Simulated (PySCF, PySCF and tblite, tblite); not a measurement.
# Ge(NMe2)H3 (C2H9GeN): a path driven as rotation about a bond, and NMR exchange, part 2 of 3

PySCF and tblite. Atoms count from 0. The steps go on from the part before.

## 12. Single-point energy, saddle of leg 1: PBE0/pcSseg-1 in dimethylsulfoxide

What the job is given:

```
{"job": {"kind": "sp", "xc": "PBE0", "basis": "pcSseg-1", "solvent": "dimethylsulfoxide", "pop": false}, "charge": 0, "multiplicity": 1}
Ge    -0.021555     0.033281    -1.717147
N      0.024762    -0.011134     0.084197
C      1.134875    -0.470238     0.883255
C     -1.101495     0.431637     0.870517
H      1.506864     0.326512     1.538320
H      1.945146    -0.788800     0.229607
H      0.843134    -1.316624     1.516342
H     -1.900007     0.763726     0.207545
H     -1.488109    -0.378171     1.500801
H     -0.824383     1.266497     1.525273
H      1.295287    -0.489363    -2.187569
H     -0.255861     1.439226    -2.209160
H     -1.158659    -0.806549    -2.241982
```

What it wrote:

```text
coarse grid: 45144 points
cycle   1  E = -2212.6352249252  dE = -4.499e-01  |g| = 8.807e-01  |ddm| = 3.130e+00
cycle   2  E = -2212.5975081113  dE =  3.772e-02  |g| = 9.328e-01  |ddm| = 9.644e-01
cycle   3  E = -2212.6909832117  dE = -9.348e-02  |g| = 1.407e-01  |ddm| = 6.590e-01
cycle   4  E = -2212.6944554200  dE = -3.472e-03  |g| = 5.568e-02  |ddm| = 1.408e-01
cycle   5  E = -2212.6949812395  dE = -5.258e-04  |g| = 4.716e-03  |ddm| = 4.402e-02
cycle   6  E = -2212.6949856493  dE = -4.410e-06  |g| = 7.804e-04  |ddm| = 5.264e-03
final grid: 94800 points
cycle   7  E = -2212.6950100468  dE = -5.807e-08  |g| = 6.843e-04  |ddm| = 1.604e-03
cycle   8  E = -2212.6950100259  dE =  2.085e-08  |g| = 7.871e-04  |ddm| = 1.163e-03
cycle   9  E = -2212.6950101577  dE = -1.317e-07  |g| = 9.649e-05  |ddm| = 6.141e-04
cycle  10  E = -2212.6950101590  dE = -1.355e-09  |g| = 2.672e-05  |ddm| = 8.672e-05
cycle  11  E = -2212.6950101591  dE = -1.237e-10  |g| = 1.790e-06  |ddm| = 1.800e-05
converged SCF energy = -2212.6950101591
```

Wall time 4.3 s (1 thread of AMD EPYC 9R14, shared host).

This run: HOMO -5.83 eV, LUMO 1.00 eV; dipole 0.62 D.

Single-point energy, minimum 1: PBE0/pcSseg-1 in dimethylsulfoxide:

What the job is given:

```
{"job": {"kind": "sp", "xc": "PBE0", "basis": "pcSseg-1", "solvent": "dimethylsulfoxide", "pop": false}, "charge": 0, "multiplicity": 1}
Ge    -0.000626     0.113098    -1.695898
N     -0.076708    -0.289402     0.078508
C      1.151672    -0.396837     0.834520
C     -1.161101     0.236182     0.878411
H      1.503725     0.572010     1.212396
H      1.927652    -0.823944     0.199688
H      0.997944    -1.057828     1.692168
H     -2.068087     0.270727     0.275264
H     -1.335787    -0.419813     1.735871
H     -0.956699     1.245170     1.259963
H      1.024082    -0.813382    -2.265321
H      0.376519     1.531007    -2.071076
H     -1.371971    -0.164358    -2.220438
```

What it wrote:

```text
coarse grid: 45144 points
cycle   1  E = -2212.6385710016  dE = -4.650e-01  |g| = 8.773e-01  |ddm| = 3.117e+00
cycle   2  E = -2212.6035170797  dE =  3.505e-02  |g| = 9.230e-01  |ddm| = 9.557e-01
cycle   3  E = -2212.6933004596  dE = -8.978e-02  |g| = 1.422e-01  |ddm| = 6.487e-01
cycle   4  E = -2212.6968015823  dE = -3.501e-03  |g| = 5.642e-02  |ddm| = 1.404e-01
cycle   5  E = -2212.6973534904  dE = -5.519e-04  |g| = 4.913e-03  |ddm| = 4.497e-02
cycle   6  E = -2212.6973583102  dE = -4.820e-06  |g| = 7.355e-04  |ddm| = 5.573e-03
final grid: 94800 points
cycle   7  E = -2212.6973904395  dE = -6.282e-08  |g| = 6.392e-04  |ddm| = 1.673e-03
cycle   8  E = -2212.6973904171  dE =  2.239e-08  |g| = 7.501e-04  |ddm| = 1.130e-03
cycle   9  E = -2212.6973905364  dE = -1.194e-07  |g| = 9.972e-05  |ddm| = 6.022e-04
cycle  10  E = -2212.6973905380  dE = -1.563e-09  |g| = 2.753e-05  |ddm| = 9.209e-05
cycle  11  E = -2212.6973905382  dE = -1.432e-10  |g| = 1.951e-06  |ddm| = 1.755e-05
converged SCF energy = -2212.6973905382
```

Run time: 4.2 s. Hardware: 1 thread of AMD EPYC 9R14, shared host.

This run: HOMO -6.10 eV, LUMO 0.92 eV; dipole 0.81 D.

Single-point energy, saddle of leg 2: PBE0/pcSseg-1 in dimethylsulfoxide:

What the job is given:

```
{"job": {"kind": "sp", "xc": "PBE0", "basis": "pcSseg-1", "solvent": "dimethylsulfoxide", "pop": false}, "charge": 0, "multiplicity": 1}
Ge     0.012461     0.024637    -1.717377
N     -0.025905     0.002437     0.084563
C      1.179706    -0.190577     0.854022
C     -1.204573     0.167211     0.900152
H      1.373806     0.667194     1.509044
H      2.027183    -0.307767     0.179142
H      1.110041    -1.086587     1.482356
H     -2.072936     0.307647     0.258693
H     -1.374938    -0.713034     1.531327
H     -1.111403     1.039281     1.558221
H      0.559910    -1.273665    -2.254552
H      0.920446     1.119791    -2.217423
H     -1.393798     0.243433    -2.168167
```

What it wrote:

```text
coarse grid: 45144 points
cycle   1  E = -2212.6352615621  dE = -4.498e-01  |g| = 8.808e-01  |ddm| = 3.129e+00
cycle   2  E = -2212.5975027135  dE =  3.776e-02  |g| = 9.329e-01  |ddm| = 9.648e-01
cycle   3  E = -2212.6910275481  dE = -9.352e-02  |g| = 1.408e-01  |ddm| = 6.593e-01
cycle   4  E = -2212.6945056778  dE = -3.478e-03  |g| = 5.569e-02  |ddm| = 1.409e-01
cycle   5  E = -2212.6950316125  dE = -5.259e-04  |g| = 4.724e-03  |ddm| = 4.404e-02
cycle   6  E = -2212.6950360378  dE = -4.425e-06  |g| = 7.819e-04  |ddm| = 5.273e-03
final grid: 94800 points
cycle   7  E = -2212.6950132455  dE = -5.342e-08  |g| = 7.131e-04  |ddm| = 1.546e-03
cycle   8  E = -2212.6950132155  dE =  3.000e-08  |g| = 8.432e-04  |ddm| = 1.251e-03
cycle   9  E = -2212.6950133657  dE = -1.502e-07  |g| = 1.068e-04  |ddm| = 6.705e-04
cycle  10  E = -2212.6950133676  dE = -1.833e-09  |g| = 2.914e-05  |ddm| = 9.773e-05
cycle  11  E = -2212.6950133677  dE = -1.469e-10  |g| = 1.709e-06  |ddm| = 1.866e-05
converged SCF energy = -2212.6950133677
```

Wall time 4.1 s (1 thread of AMD EPYC 9R14, shared host).

Key values: HOMO -5.83 eV, LUMO 1.00 eV; dipole 0.62 D.

## 13. Single-point energy, minimum 2: PBE0/pcSseg-1 in dimethylsulfoxide

What the job is given:

```
{"job": {"kind": "sp", "xc": "PBE0", "basis": "pcSseg-1", "solvent": "dimethylsulfoxide", "pop": false}, "charge": 0, "multiplicity": 1}
Ge     0.006854    -0.052054    -1.696152
N      0.009106     0.295751     0.091467
C      1.195831     0.009972     0.867409
C     -1.201167     0.087143     0.855479
H      1.223037     0.657831     1.748109
H      2.078448     0.209766     0.260224
H      1.237243    -1.031764     1.211650
H     -2.062939     0.343001     0.239494
H     -1.312854    -0.949609     1.199146
H     -1.195559     0.735804     1.735971
H     -0.038375    -1.504579    -2.122200
H      1.271460     0.551785    -2.214668
H     -1.209812     0.633111    -2.228040
```

What it wrote:

```text
coarse grid: 45144 points
cycle   1  E = -2212.6386369469  dE = -4.650e-01  |g| = 8.773e-01  |ddm| = 3.117e+00
cycle   2  E = -2212.6035478420  dE =  3.509e-02  |g| = 9.230e-01  |ddm| = 9.559e-01
cycle   3  E = -2212.6933661328  dE = -8.982e-02  |g| = 1.423e-01  |ddm| = 6.489e-01
cycle   4  E = -2212.6968732256  dE = -3.507e-03  |g| = 5.643e-02  |ddm| = 1.405e-01
cycle   5  E = -2212.6974253178  dE = -5.521e-04  |g| = 4.918e-03  |ddm| = 4.498e-02
cycle   6  E = -2212.6974301486  dE = -4.831e-06  |g| = 7.370e-04  |ddm| = 5.581e-03
final grid: 94800 points
cycle   7  E = -2212.6973909456  dE = -6.714e-08  |g| = 6.297e-04  |ddm| = 1.572e-03
cycle   8  E = -2212.6973909214  dE =  2.415e-08  |g| = 7.464e-04  |ddm| = 1.117e-03
cycle   9  E = -2212.6973910386  dE = -1.172e-07  |g| = 1.029e-04  |ddm| = 6.066e-04
cycle  10  E = -2212.6973910403  dE = -1.718e-09  |g| = 2.777e-05  |ddm| = 9.446e-05
cycle  11  E = -2212.6973910405  dE = -1.492e-10  |g| = 1.774e-06  |ddm| = 1.743e-05
converged SCF energy = -2212.6973910405
```

Wall time 4.1 s (1 thread of AMD EPYC 9R14, shared host).

This run: HOMO -6.10 eV, LUMO 0.92 eV; dipole 0.81 D.

## 14. The path in numbers

What the job is given:

```
{"job": {"charge": 0, "mult": 1, "kind": "path", "smiles": "[H][Ge]([H])([H])[N](C)C", "motion": "rotation", "what": "turn of a flat ligand about its bond to the metal", "atoms": [0, 1], "drives": [{"terms": [["t", [10, 0, 1, 2], 0.16666666666666666], ["t", [10, 0, 1, 3], 0.16666666666666666], ["t", [11, 0, 1, 2], 0.16666666666666666], ["t", [11, 0, 1, 3], 0.16666666666666666], ["t", [12, 0, 1, 2], 0.16666666666666666], ["t", [12, 0, 1, 3], 0.16666666666666666]], "by": 180, "n": 12}], "study": "path", "level": {"kind": "nmr", "xc": "PBE0", "basis": "pcSseg-1", "solvent": "dimethylsulfoxide"}, "fields": [60, 600, 700], "first": 4, "seed": 628}, "charge": 0, "multiplicity": 1}
Ge    -0.029116    -0.054945    -1.692977
N      0.142941     0.261898     0.092206
C      1.077822    -0.526228     0.864784
C     -1.026234     0.624202     0.862753
H      1.400077     0.042597     1.741504
H      1.951590    -0.748405     0.252664
H      0.646807    -1.473295     1.215049
H     -1.683408     1.240352     0.249578
H     -1.591934    -0.249706     1.211412
H     -0.723036     1.202034     1.740401
H      1.367768    -0.089611    -2.222439
H     -0.808713     1.103790    -2.224432
H     -0.728934    -1.332198    -2.108231
```

What it wrote:

```text
stationary points (kcal/mol above the start)
  n  kind          group   xTB      DFT    lowest mode
  0  minimum      Cs       0.00     0.00     136.6
  1  saddle       Cs       1.41     1.54    -163.9
  2  intermediate Cs      -0.00     0.01     136.3
  3  saddle       Cs       1.41     1.54    -163.8
  4  intermediate Cs      -0.00     0.01     136.3
  5  saddle       Cs       1.41     1.53    -163.2
  6  minimum      Cs       0.00     0.00     136.8

GFN2-xTB energies: T/K, barrier G, reaction G (kcal/mol), k forward, k back (1/s)
 150.00     0.98    -0.00   7.84e+10   7.76e+10
 200.00     1.01    -0.00   2.17e+11   2.16e+11
 250.00     1.07    -0.00   4.06e+11   4.04e+11
 298.15     1.13    -0.00   6.11e+11   6.08e+11
 350.00     1.22    -0.00   8.39e+11   8.36e+11
 400.00     1.32    -0.00   1.06e+12   1.05e+12
 500.00     1.55    -0.00   1.46e+12   1.45e+12

PBE0/pcSseg-1 + D3(BJ), IEF-PCM dimethylsulfoxide energies: T/K, barrier G, reaction G (kcal/mol), k forward, k back (1/s)
 150.00     1.11    -0.00   5.09e+10   5.03e+10
 200.00     1.15    -0.00   1.57e+11   1.56e+11
 250.00     1.20    -0.00   3.13e+11   3.11e+11
 298.15     1.27    -0.00   4.91e+11   4.89e+11
 350.00     1.35    -0.00   6.97e+11   6.95e+11
 400.00     1.45    -0.00   8.97e+11   8.95e+11
 500.00     1.68    -0.00   1.28e+12   1.28e+12
```

Barriers by level (kcal/mol; entropies in cal/(mol K)). Zero-point and thermal terms come from xTB in every row. ΔG‡ leaves symmetry out; the rate counts equivalent paths (a factor of 2) and all 3 saddles; effective ΔG‡, where given, is the barrier that would give that rate by Eyring's equation alone:

```csv
level,ΔE‡,with zero-point,ΔH‡,ΔS‡,ΔG‡ (298 K),ΔE of reaction,k at 298 K (1/s),effective ΔG‡
GFN2-xTB,1.41,0.96,0.68,-1.5,1.13,0.00,6.1e+11,1.37
"PBE0/pcSseg-1 + D3(BJ), IEF-PCM dimethylsulfoxide",1.54,1.10,0.82,-1.5,1.27,0.00,4.9e+11,1.50
```

## 15. Shieldings, start: PBE0/pcSseg-1 in dimethylsulfoxide

What the job is given:

```
{"job": {"kind": "nmr", "xc": "PBE0", "basis": "pcSseg-1", "solvent": "dimethylsulfoxide", "d3": false, "pop": false}, "charge": 0, "multiplicity": 1}
Ge    -0.029116    -0.054945    -1.692977
N      0.142941     0.261898     0.092206
C      1.077822    -0.526228     0.864784
C     -1.026234     0.624202     0.862753
H      1.400077     0.042597     1.741504
H      1.951590    -0.748405     0.252664
H      0.646807    -1.473295     1.215049
H     -1.683408     1.240352     0.249578
H     -1.591934    -0.249706     1.211412
H     -0.723036     1.202034     1.740401
H      1.367768    -0.089611    -2.222439
H     -0.808713     1.103790    -2.224432
H     -0.728934    -1.332198    -2.108231
```

What it wrote:

```text
coarse grid: 45144 points
cycle   1  E = -2212.6386274928  dE = -4.651e-01  |g| = 8.773e-01  |ddm| = 3.117e+00
cycle   2  E = -2212.6035930392  dE =  3.503e-02  |g| = 9.229e-01  |ddm| = 9.556e-01
cycle   3  E = -2212.6933500363  dE = -8.976e-02  |g| = 1.422e-01  |ddm| = 6.485e-01
cycle   4  E = -2212.6968509090  dE = -3.501e-03  |g| = 5.643e-02  |ddm| = 1.404e-01
cycle   5  E = -2212.6974030209  dE = -5.521e-04  |g| = 4.914e-03  |ddm| = 4.497e-02
cycle   6  E = -2212.6974078427  dE = -4.822e-06  |g| = 7.349e-04  |ddm| = 5.577e-03
final grid: 94800 points
cycle   7  E = -2212.6974055370  dE = -6.998e-08  |g| = 6.312e-04  |ddm| = 1.666e-03
cycle   8  E = -2212.6974055108  dE =  2.623e-08  |g| = 7.548e-04  |ddm| = 1.143e-03
cycle   9  E = -2212.6974056308  dE = -1.200e-07  |g| = 1.051e-04  |ddm| = 6.175e-04
cycle  10  E = -2212.6974056326  dE = -1.851e-09  |g| = 2.794e-05  |ddm| = 9.710e-05
cycle  11  E = -2212.6974056328  dE = -1.455e-10  |g| = 2.193e-06  |ddm| = 1.816e-05
converged SCF energy = -2212.6974056328

GIAO shielding tensors (ppm)
atom      isotropic    diamagn.    paramagn.     s11        s22        s33       span
  0 Ge    1444.137    2757.157   -1313.021   1327.009   1327.843   1677.558    350.549
  1 N      255.888     327.669     -71.781    217.042    269.137    281.484     64.442
  2 C      142.570     245.649    -103.079    118.817    122.663    186.230     67.413
  3 C      142.584     245.650    -103.066    118.824    122.689    186.238     67.414
  4 H       29.052      29.816      -0.764     24.582     26.317     36.256     11.674
  5 H       28.838      30.359      -1.521     23.680     27.268     35.565     11.885
  6 H       29.164      30.006      -0.841     24.728     26.821     35.944     11.216
  7 H       28.840      30.360      -1.520     23.683     27.268     35.568     11.885
  8 H       29.165      30.007      -0.843     24.723     26.825     35.946     11.223
  9 H       29.053      29.815      -0.762     24.589     26.314     36.256     11.666
 10 H       27.540      29.965      -2.425     20.792     23.195     38.632     17.839
 11 H       27.537      29.962      -2.424     20.790     23.191     38.632     17.842
 12 H       27.132      29.370      -2.238     20.689     22.180     38.528     17.839
```

Run time: 8.2 s. Hardware: 1 thread of AMD EPYC 9R14, shared host; peak memory 0.81 GiB.

Key values: HOMO -6.10 eV, LUMO 0.92 eV; dipole 0.82 D.

[end of part 2 of 3]
